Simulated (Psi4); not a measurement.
# BLYP/6-31G(d) (spherical functions) run of Si2H5OF (SMILES O[SiH](F)[SiH3])

Aim: the vertical singlet–triplet gap of Si2H5OF at BLYP/6-31G* (spherical functions), from 2 runs. 

The calculation is run with Psi4 1.11.

## (1) The structure to begin with

Si2H5OF: 9 atoms, total charge 0, spin state singlet. SMILES: `O[SiH](F)[SiH3]`. Geometry: relaxed at PBE0-D4/def2-TZVP. This is one conformer, not always the lowest.

Bond lengths: O1–Si2 1.636 Å, Si2–F3 1.603 Å, Si2–Si4 2.339 Å, O1–H5 0.959 Å, Si2–H6 1.488 Å, Si4–H7 1.487 Å, Si4–H8 1.487 Å, Si4–H9 1.486 Å. Some angles: O1–Si2–F3 110.2°, O1–Si2–Si4 106.9°, F3–Si2–Si4 109.3°, O1–Si2–H6 110.6°, F3–Si2–H6 105.0°, Si4–Si2–H6 114.9°, Si2–O1–H5 118.9°, Si2–Si4–H7 109.6°, Si2–Si4–H8 109.5°, Si2–Si4–H9 110.3°.

## (2) Energy and forces at BLYP/6-31G(d) (spherical functions)

File calc.dat:

```
memory 2.2 GB

molecule molecule1 {
  O     -0.74171750    -1.15424472     3.34122476
  Si    -1.57130727    -0.30349002     0.48698242
  F     -3.35539771     2.14257148     0.60357852
  Si     2.14483915     0.70127736    -1.68506879
  H     -1.98515729    -1.90030859     4.42762831
  H     -3.14563811    -2.29677313    -0.71922976
  H      1.50932426     1.62629830    -4.26171036
  H      3.74487026    -1.59719652    -1.91599332
  H      3.56742498     2.69399356    -0.30953714
  units au
  symmetry c1
}

set basis 6-31G*
set reference rks
set puream true
set e_convergence 1e-09
set d_convergence 1e-08
set scf_type pk
set dft_radial_points 99
set dft_spherical_points 590

result, w = gradient('blyp', return_wfn=True)
oeprop(w, 'MULLIKEN_CHARGES', 'WIBERG_LOWDIN_INDICES', 'DIPOLE')
```

The run is started by

```sh
$ psi4 calc.dat calc.out -n 1
```

calc.out:

```text
[...]
  Running in c1 symmetry.
[...]
  Nuclear repulsion =  227.836453994188162
[...]
  Multiplicity = 1
[...]
  Nalpha       = 25
  Nbeta        = 25
[...]
    Number of basis functions: 74
[...]
   @RKS iter   1:  -756.78077374648251   -2.44343e-01   1.10562e-02 ADIIS/DIIS
[...]
   @RKS iter  12:  -757.05586501105358   -3.63798e-12   6.61271e-09 DIIS
[...]
  @RKS Final Energy:  -757.05586501105358
   => Energetics <=
    Nuclear Repulsion Energy =            227.8364539941881617
    One-Electron Energy =               -1502.7013392880919582
    Two-Electron Energy =                 580.6368664318054016
    DFT Exchange-Correlation Energy =     -62.8278461489551248
    Empirical Dispersion Energy =           0.0000000000000000
    VV10 Nonlocal Energy =                  0.0000000000000000
    Total Energy =                       -757.0558650110535837
[...]
  -Total Gradient:
     Atom            X                  Y                   Z
    ------   -----------------  -----------------  -----------------
       1       -0.019856504350    -0.000592850997    -0.010247781135
       2       -0.004997117696     0.007601520888     0.015949379752
       3        0.013756071752    -0.018769444784    -0.000441364006
       4        0.001908881697     0.001588688034    -0.001433866072
       5        0.012456541374     0.007349365892    -0.010496945857
       6        0.002109956192     0.004371713774     0.003311883269
       7        0.000103905901    -0.001423763877     0.003648714179
       8       -0.002933896295     0.002695950126     0.000858716213
       9       -0.002527563453    -0.002772267476    -0.001165727420
[...]
 Multipole Moments:
 ------------------------------------------------------------------------------------
     Multipole            Electronic (a.u.)      Nuclear  (a.u.)        Total (a.u.)
 ------------------------------------------------------------------------------------
 L = 1.  Multiply by 2.5417464519 to convert [e a0] to [Debye]
 Dipole X            :         -4.8833060            4.6783237           -0.2049823
 Dipole Y            :          1.9393449           -2.4658251           -0.5264802
 Dipole Z            :          2.4888451           -2.2829391            0.2059060
 Magnitude           :                                                    0.6013289
[...]
  Mulliken Charges: (a.u.)
   Center  Symbol    Alpha    Beta     Spin     Total
       1     O     4.32252  4.32252  0.00000 -0.64505
       2    SI     6.61898  6.61898  0.00000  0.76204
       3     F     4.67130  4.67130  0.00000 -0.34260
       4    SI     6.98836  6.98836  0.00000  0.02329
       5     H     0.29237  0.29237  0.00000  0.41527
       6     H     0.55386  0.55386  0.00000 -0.10771
       7     H     0.51920  0.51920  0.00000 -0.03840
       8     H     0.51984  0.51984  0.00000 -0.03967
       9     H     0.51358  0.51358  0.00000 -0.02716
   Total alpha = 25.00000, Total beta = 25.00000, Total charge =  0.00000
[...]
```

Wall time 12 s (1 thread of AMD EPYC 9R45 (Zen 5), shared host); peak memory 1.1 GiB.

## (3) The triplet at the same level

File fh5osi2.inp:

```
memory 2.2 GB

molecule mol {
  0 3
  O
  Si 1 r2
  F 2 r3 1 a3
  Si 2 r4 3 a4 1 d4
  H 1 r5 2 a5 3 d5
  H 2 r6 3 a6 1 d6
  H 4 r7 2 a7 6 d7
  H 4 r8 7 a8 2 d8
  H 4 r9 8 a9 7 d9

  r2 = 1.636065
  r3 = 1.60331
  a3 = 110.15924
  r4 = 2.339006
  a4 = 109.29643
  d4 = -117.16473
  r5 = 0.958823
  a5 = 118.86173
  d5 = 71.48264
  r6 = 1.48798
  a6 = 105.01799
  d6 = 119.06696
  r7 = 1.487226
  a7 = 109.58651
  d7 = 59.96519
  r8 = 1.487017
  a8 = 108.82201
  d8 = 119.66221
  r9 = 1.486108
  a9 = 109.40302
  d9 = -119.32438
  symmetry c1
}

set {
  basis 6-31G*
  reference uks
  puream true
  e_convergence 1e-09
  d_convergence 1e-08
  scf_type pk
  dft_radial_points 99
  dft_spherical_points 590
  maxiter 100
}

e_tot, wfn = gradient("blyp", return_wfn=True)
oeprop(wfn, "MULLIKEN_CHARGES", "QUADRUPOLE", "WIBERG_LOWDIN_INDICES")
```

The run is started by

```sh
$ psi4 fh5osi2.inp fh5osi2.out -n 1
```

fh5osi2.out:

```text
[...]
  Running in c1 symmetry.
[...]
  Nuclear repulsion =  227.836446127082496
[...]
  Multiplicity = 3
[...]
  Nalpha       = 26
  Nbeta        = 24
[...]
    Number of basis functions: 74
[...]
   @UKS iter   1:  -756.54978468835532   -1.33540e-02   1.10184e-02 ADIIS/DIIS
[...]
   @UKS iter  21:  -756.82954181817706   -2.16005e-12   6.46435e-09 DIIS
[...]
   @S^2 Observed:                2.002019233E+00
[...]
  @UKS Final Energy:  -756.82954181817706
   => Energetics <=
    Nuclear Repulsion Energy =            227.8364461270824961
    One-Electron Energy =               -1501.3131521158757096
    Two-Electron Energy =                 579.3867417683013628
    DFT Exchange-Correlation Energy =     -62.7395775976853187
    Empirical Dispersion Energy =           0.0000000000000000
    VV10 Nonlocal Energy =                  0.0000000000000000
    Total Energy =                       -756.8295418181770629
[...]
  -Total Gradient:
     Atom            X                  Y                   Z
    ------   -----------------  -----------------  -----------------
       1       -0.030034480168    -0.021459305464    -0.007202914180
       2        0.008546400007    -0.004704794406     0.000936719901
       3       -0.005426736751     0.016065348687    -0.014679511353
       4       -0.000995513543    -0.008127900247     0.003712356463
       5        0.031008871915     0.011740884145     0.019041069583
       6        0.014739141653    -0.005817706525     0.002003527120
       7       -0.003859843479     0.008212055134    -0.008861790230
       8        0.006995286611    -0.000968448055     0.006586942965
       9       -0.020925866942     0.005039132409    -0.001512664796
[...]
 Multipole Moments:
 ------------------------------------------------------------------------------------
     Multipole            Electronic (a.u.)      Nuclear  (a.u.)        Total (a.u.)
 ------------------------------------------------------------------------------------
 L = 1.  Multiply by 2.5417464519 to convert [e a0] to [Debye]
 Dipole X            :         -2.8328607            2.4448760           -0.3879847
 Dipole Y            :         -4.8953856            5.2126018            0.3172162
 Dipole Z            :         -0.1424833            0.1737424            0.0312591
 Magnitude           :                                                    0.5021308
 L = 2.  Multiply by 1.3450342976 to convert [e a0^2] to [Debye ang]
 Quadrupole XX       :       -216.2938674          189.0057949          -27.2880724
 Quadrupole XY       :       -119.3803687          119.6233972            0.2430285
[...]
```

It took 26 s on 1 thread of AMD EPYC 9R45 (Zen 5), shared host; peak memory 1.1 GiB.

## (4) What came out

At BLYP/6-31G* (spherical functions):

```
                                        quantity          value
                           singlet: total energy  -757.05587 Eh
                          singlet: dipole moment         1.53 D
                            singlet: HOMO energy       -6.72 eV
                            singlet: LUMO energy       -0.38 eV
                          singlet: HOMO–LUMO gap        6.34 eV
               singlet: largest force on an atom     1.197 eV/Å
                           triplet: total energy  -756.82954 Eh
                          triplet: dipole moment         1.28 D
     triplet: HOMO energy (highest over α and β)       -1.12 eV
                                   triplet: ⟨S²⟩          2.002
               triplet: largest force on an atom     1.966 eV/Å
vertical energy of the triplet above the singlet       6.159 eV
```

In words: At this shape the triplet lies 6.16 eV (594 kJ/mol) above the singlet. The largest force (singlet) is 1.20 eV/Å: the shape isn't a stationary point for this species at this level. Mulliken charges (singlet) run from -0.65 on O1 to +0.76 on Si2. Mulliken charges (triplet) run from -0.55 on O1 to +0.54 on Si2; they depend strongly on the basis.
